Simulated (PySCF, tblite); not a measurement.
# C₅H₇BNP: geometry, infrared bands and NMR shifts

Aim: predict the infrared bands and NMR shifts of C₅H₇BNP (`N#C[BH2-][PH+]1C=CC=C1`).

Computed with tblite 0.8.0 and PySCF 2.14.0, with density-fitted response routines of our own, on a single molecule in the gas phase. Atoms count from 0, in the outputs and in this text.

### 1 The starting structure

15 atoms, charge 0, multiplicity 1; geometry from: force field or distance geometry start.

Bonds of the start (Å): N0–C1 1.14, C1–B2 1.55, B2–P3 1.87, P3–C4 1.79, C4–C5 1.33, C5–C6 1.41, C6–C7 1.31, C7–P3 1.78, B2–H8 1.19, B2–H9 1.18, P3–H10 1.41, C4–H11 1.07, C5–H12 1.11, C6–H13 1.11, C7–H14 1.08.

### 2 Optimising the geometry with GFN2-xTB

The job: settings as JSON, then the geometry in Å.

```
{"job": {"kind": "relax", "xc": "GFN2-xTB", "basis": "xTB"}, "charge": 0, "multiplicity": 1}
N      2.429400     2.416400    -0.225700
C      2.206400     1.296000    -0.156300
B      1.956200    -0.231800    -0.037900
P      0.233600    -0.639100     0.561000
C     -0.789600     0.785300     0.921700
C     -1.824000     0.702300     0.097700
C     -1.854300    -0.404700    -0.773400
C     -0.863100    -1.254000    -0.694400
H      2.750900    -0.643100     0.745800
H      2.130900    -0.749600    -1.088300
H      0.208600    -1.571200     1.622100
H     -0.571700     1.539000     1.650000
H     -2.611000     1.490300     0.134700
H     -2.679900    -0.575700    -1.502900
H     -0.726800    -2.152300    -1.276000
```

Started as:

```
$ OMP_NUM_THREADS=1 python probes_run.py task.json out
```

This one command runs all jobs of the session in turn.

What it wrote:

```text
step      E/eV     max force
  0    -567.13079    3.627
  1    -567.29081    1.964
  2    -567.35332    2.331
  3    -567.37476    1.969
  4    -567.43299    0.395
  5    -567.45825    0.378
  6    -567.47336    0.370
  7    -567.48069    0.249
  8    -567.48754    0.241
  9    -567.49354    0.329
 10    -567.49891    0.283
 11    -567.50299    0.139
 12    -567.50562    0.143
 13    -567.50736    0.144
 14    -567.50919    0.100
 15    -567.51136    0.101
 16    -567.51326    0.094
 17    -567.51434    0.089
 18    -567.51485    0.078
 19    -567.51525    0.058
 20    -567.51572    0.053
 21    -567.51619    0.064
 22    -567.51663    0.064
 23    -567.51709    0.065
 24    -567.51768    0.071
 25    -567.51835    0.094
 26    -567.51896    0.077
 27    -567.51941    0.050
 28    -567.51978    0.052
 29    -567.52015    0.062
 30    -567.52053    0.070
 31    -567.52082    0.048
 32    -567.52099    0.028
 33    -567.52109    0.033
 34    -567.52119    0.037
 35    -567.52135    0.039
 36    -567.52161    0.041
 37    -567.52200    0.063
 38    -567.52247    0.076
 39    -567.52296    0.064
 40    -567.52347    0.055
 41    -567.52404    0.066
 42    -567.52467    0.091
 43    -567.52536    0.091
 44    -567.52605    0.099
 45    -567.52672    0.072
 46    -567.52737    0.066
 47    -567.52798    0.115
 48    -567.52856    0.068
 49    -567.52927    0.164
 50    -567.53012    0.087
 51    -567.53128    0.143
 52    -567.53228    0.222
 53    -567.53369    0.267
 54    -567.53556    0.264
 55    -567.53826    0.192
 56    -567.53944    0.406
 57    -567.54212    0.239
 58    -567.54310    0.086
 59    -567.54376    0.077
 60    -567.54481    0.112
 61    -567.54650    0.078
 62    -567.54852    0.101
 63    -567.55049    0.110
 64    -567.55095    0.279
 65    -567.55378    0.197
 66    -567.55579    0.265
 67    -567.56736    0.259
 68    -567.57075    0.297
 69    -567.57447    0.221
 70    -567.57981    0.600
 71    -567.58246    0.283
 72    -567.58632    0.123
 73    -567.59252    0.150
 74    -567.59701    0.191
 75    -567.60192    0.176
 76    -567.60701    0.180
 77    -567.60997    0.166
 78    -567.61146    0.293
 79    -567.61278    0.108
 80    -567.61400    0.096
 81    -567.61541    0.091
 82    -567.61634    0.086
 83    -567.61729    0.056
 84    -567.61778    0.052
 85    -567.61810    0.053
 86    -567.61838    0.053
 87    -567.61863    0.067
 88    -567.61880    0.050
 89    -567.61892    0.067
 90    -567.61901    0.028
 91    -567.61911    0.037
 92    -567.61925    0.030
 93    -567.61940    0.025
 94    -567.61949    0.018
 95    -567.61954    0.013
 96    -567.61957    0.009
```

The steps of the relaxation: (not every step is listed)

```csv
step,energy from step 0 (eV),largest force (eV/Å)
0,0.0000,3.6272
1,-0.1600,1.9644
2,-0.2225,2.3306
3,-0.2440,1.9689
4,-0.3022,0.3953
5,-0.3275,0.3784
6,-0.3426,0.3704
7,-0.3499,0.2494
8,-0.3567,0.2413
16,-0.3825,0.0935
24,-0.3869,0.0715
32,-0.3902,0.0279
40,-0.3927,0.0555
48,-0.3978,0.0677
56,-0.4086,0.4056
64,-0.4202,0.2788
72,-0.4555,0.1226
80,-0.4832,0.0956
88,-0.4880,0.0503
91,-0.4883,0.0373
92,-0.4885,0.0297
93,-0.4886,0.0252
94,-0.4887,0.0179
95,-0.4887,0.0133
96,-0.4888,0.0086
```

Distances of close pairs at the start and the end, largest changes first:

```csv
bond,before (Å),after (Å),change (Å)
B2–P3,1.869,1.937,+0.068
C6–C7,1.308,1.346,+0.038
C6–H13,1.115,1.078,-0.037
C5–C6,1.409,1.445,+0.036
C5–H12,1.114,1.078,-0.036
P3–H10,1.413,1.391,-0.022
C4–C5,1.325,1.346,+0.021
P3–C7,1.777,1.793,+0.016
```

The next job starts from the end point, and lists it.

### 3 Infrared spectrum with GFN2-xTB

The job: settings as JSON, then the geometry in Å.

```
{"job": {"kind": "ir", "xc": "GFN2-xTB", "basis": "xTB"}, "charge": 0, "multiplicity": 1}
N      1.613688     1.901629    -1.433295
C      1.854950     1.002962    -0.759629
B      2.138757    -0.212904     0.159850
P      0.319436    -0.740374     0.564201
C     -0.780699     0.517408     1.215153
C     -1.764909     0.757232     0.329181
C     -1.760808    -0.115763    -0.822586
C     -0.772501    -1.029047    -0.827826
H      2.643338     0.090186     1.193089
H      2.638167    -1.129353    -0.410787
H      0.087985    -1.835479     1.389863
H     -0.606749     1.061198     2.127275
H     -2.516058     1.522084     0.446602
H     -2.509177    -0.025306    -1.593555
H     -0.589833    -1.756485    -1.599447
```

What it wrote:

```text
mode    cm-1     km/mol
  1      50.0      4.37
  2      57.0      0.83
  3     127.6      0.03
  4     142.7      3.41
  5     314.9     10.30
  6     320.7      7.61
  7     425.2      1.81
  8     430.6      1.39
  9     474.6      1.16
 10     595.9      8.17
 11     672.5      2.10
 12     682.5      2.08
 13     698.5      0.19
 14     711.6      2.18
 15     786.2      2.03
 16     787.8    112.88
 17     804.2      0.56
 18     824.7      1.88
 19     850.4      6.00
 20     877.9      8.94
 21     893.4      0.01
 22     900.0      6.56
 23     972.3    119.73
 24    1018.3      2.25
 25    1081.6      0.29
 26    1086.9      1.25
 27    1146.1     45.66
 28    1223.4      1.31
 29    1308.3      1.24
 30    1490.3      3.11
 31    1583.5      0.02
 32    2286.2    209.24
 33    2348.7    121.46
 34    2458.6    114.99
 35    2464.9    109.37
 36    3094.3      6.63
 37    3100.9     17.08
 38    3114.3      8.11
 39    3114.8      4.41
```

The strongest bands and the atoms that carry them (share of the mass-weighted mode):

```csv
cm⁻¹,km/mol,atoms
788,112.9,"H10 33 %, H14 17 %, H11 11 %, C7 10 %"
972,119.7,"B2 34 %, H9 28 %, H8 28 %"
1146,45.7,"H9 44 %, H8 44 %, B2 12 %"
2286,209.2,H10 97 %
2349,121.5,"C1 58 %, N0 42 %"
2459,115.0,"H9 73 %, H8 22 %"
2465,109.4,"H8 71 %, H9 20 %"
3101,17.1,"H13 42 %, H12 26 %, H14 15 %"
```

### 4 Nuclear shieldings: PBE0/pcSseg-1

Same as in step 3 but for these lines:

```diff
@@ -1,2 +1,2 @@
-{"job": {"kind": "ir", "xc": "GFN2-xTB", "basis": "xTB"}, "charge": 0, "multiplicity": 1}
+{"job": {"kind": "nmr", "xc": "PBE0", "basis": "pcSseg-1"}, "charge": 0, "multiplicity": 1}
 N      1.613688     1.901629    -1.433295
```

Method: GIAO PBE0/pcSseg-1 NMR shielding, non-relativistic, gas phase.

What it wrote:

```text
coarse grid: 13544 points
cycle   1  E = -615.0270534012  dE =  1.249e+00  |g| = 4.769e-01  |ddm| = 3.659e+00
cycle   2  E = -614.9715853852  dE =  5.547e-02  |g| = 7.113e-01  |ddm| = 1.235e+00
cycle   3  E = -615.0825536443  dE = -1.110e-01  |g| = 2.135e-01  |ddm| = 7.258e-01
cycle   4  E = -615.0933110130  dE = -1.076e-02  |g| = 3.776e-02  |ddm| = 1.797e-01
cycle   5  E = -615.0936057541  dE = -2.947e-04  |g| = 1.114e-02  |ddm| = 4.395e-02
cycle   6  E = -615.0936446959  dE = -3.894e-05  |g| = 2.262e-03  |ddm| = 1.859e-02
cycle   7  E = -615.0936460202  dE = -1.324e-06  |g| = 5.176e-04  |ddm| = 3.055e-03
final grid: 127776 points
cycle   8  E = -615.1406430555  dE = -3.358e-05  |g| = 7.340e-03  |ddm| = 3.212e-02
cycle   9  E = -615.1406389767  dE =  4.079e-06  |g| = 8.364e-03  |ddm| = 1.661e-02
cycle  10  E = -615.1406569702  dE = -1.799e-05  |g| = 1.860e-03  |ddm| = 1.014e-02
cycle  11  E = -615.1406578435  dE = -8.733e-07  |g| = 4.991e-04  |ddm| = 1.763e-03
cycle  12  E = -615.1406578924  dE = -4.892e-08  |g| = 1.695e-04  |ddm| = 4.604e-04
cycle  13  E = -615.1406578983  dE = -5.836e-09  |g| = 6.052e-05  |ddm| = 1.547e-04
cycle  14  E = -615.1406578991  dE = -8.567e-10  |g| = 1.549e-05  |ddm| = 6.251e-05
converged SCF energy = -615.1406578991

GIAO shielding tensors (ppm)
atom      isotropic    diamagn.    paramagn.     s11        s22        s33       span
  0 N      -68.886     339.209    -408.095   -261.741   -238.854    293.936    555.676
  1 C       58.453     261.726    -203.273    -59.736    -55.394    290.491    350.227
  2 B      148.658     188.574     -39.916    143.839    145.292    156.843     13.004
  3 P      345.670     968.831    -623.161    252.970    379.422    404.616    151.646
  4 C       52.209     263.648    -211.440    -45.616     45.338    156.903    202.519
  5 C       30.875     255.200    -224.325    -81.963     29.799    144.789    226.753
  6 C       31.006     255.196    -224.190    -81.827     30.017    144.829    226.655
  7 C       52.049     263.675    -211.626    -46.011     45.142    157.014    203.025
  8 H       29.805      27.758       2.047     26.732     28.221     34.463      7.731
  9 H       29.808      27.761       2.047     26.734     28.218     34.472      7.738
 10 H       26.059      29.111      -3.052     21.339     22.797     34.041     12.703
 11 H       24.957      32.393      -7.436     23.459     24.843     26.568      3.109
 12 H       24.094      31.149      -7.056     22.190     22.696     27.395      5.205
 13 H       24.104      31.161      -7.057     22.195     22.702     27.416      5.221
 14 H       24.955      32.408      -7.453     23.471     24.828     26.565      3.095
```

It took 72 s on 1 thread, shared host.

Shifts follow as δ = σ(reference) − σ, with reference shieldings (ppm) from runs at the same level and on the same kind of geometry: ¹H TMS 31.72, ¹³C TMS 186.9, ¹⁵N NH3 267.7, ³¹P H3PO4 318.4, ¹¹B BF3·OEt2 100.1. The references are single molecules in the gas phase, so shifts against H2O, NH3, PH3, H3PO4 or CFCl3 are not on the usual liquid scales and can be off by tens of ppm. Atoms listed in one row are averaged.

| atoms | environment | σ (ppm) | δ (ppm) | δ scaled to CDCl3 |
| --- | --- | --- | --- | --- |
| C5, C6 | alkene CH | 30.9 | 156.0 | 150.3 |
| C4, C7 | alkene CH | 52.1 | 134.8 | 129.6 |
| C1 | nitrile carbon | 58.5 | 128.5 | 123.5 |
| H12, H13 | hydrogen on an alkene CH | 24.10 | 7.62 | 7.29 |
| H11, H14 | hydrogen on an alkene CH | 24.96 | 6.76 | 6.48 |
| H10 | hydrogen on a phosphorus bonded to 2 C, B, in a 5-membered ring | 26.06 | 5.66 | – |
| H8, H9 | hydrogen on a boron bonded to C, P | 29.81 | 1.91 | – |
| N0 | nitrile nitrogen | -68.9 | 336.6 | – |
| B2 | boron bonded to C, P, 2 H | 148.7 | -48.6 | – |
| P3 | phosphorus bonded to 2 C, B, H, in a 5-membered ring | 345.7 | -27.3 | – |

The scaled column applies a straight-line fit of computed shieldings to shifts measured in CDCl3 (root-mean-square error 0.16 ppm for H, 1.9 ppm for C).

Charges from the same density, by scheme (e):

```
 atoms  Mulliken    IAO  Hirshfeld  ESP fit
    N0     -0.27  -0.28      -0.26    -0.52
    C1     -0.07   0.05      -0.01     0.41
    B2     -0.10  -0.51      -0.07    -0.37
    P3      0.44   0.91       0.36     0.63
C4, C7     -0.34  -0.37      -0.08    -0.46
C5, C6     -0.03  -0.12      -0.02    -0.01
```

Mayer bond orders: N0–C1 2.96, C1–B2 0.86, B2–P3 0.74, P3–C4 0.97, C4–C5 1.77, C5–C6 1.10, C6–C7 1.77, C7–P3 0.97.

Ring of atoms P3, C4, C5, C6, C7: NICS(0) -2.8, NICS(1) -4.7, NICS(1)zz -7.7 ppm (means of both faces).

### 5 Summary of results

| quantity | value |
| --- | --- |
| strongest single infrared mode (GFN2-xTB) | 2286 cm⁻¹, 209 km/mol |
| zero-point energy (GFN2-xTB) | 64.8 kcal/mol |
| ¹³C shifts against TMS (PBE0/pcSseg-1, means over atoms taken as alike) | 156.0, 134.8, 128.5 ppm |
| ¹H shifts against TMS (PBE0/pcSseg-1, means over atoms taken as alike) | 7.62, 6.76, 5.66, 1.91 ppm |
| ¹⁵N shifts against NH3 (PBE0/pcSseg-1) | 336.6 ppm |
| ¹¹B shifts against BF3·OEt2 (PBE0/pcSseg-1) | -48.6 ppm |
| ³¹P shifts against H3PO4 (PBE0/pcSseg-1) | -27.3 ppm |

In words: Over 96 steps the energy fell by 0.489 eV; of the close pairs, B2–P3 changed most, 1.869 to 1.937 Å. All 39 modes are real, so the xTB geometry is a minimum. The strongest single mode, at 2286 cm⁻¹, moves mainly H10. Unscaled tight-binding wavenumbers are off by several per cent, some by more. Its intensities can rank the bands wrongly. At PBE0/pcSseg-1: The largest span, 556 ppm, is at N0, where the paramagnetic term is -408 ppm.
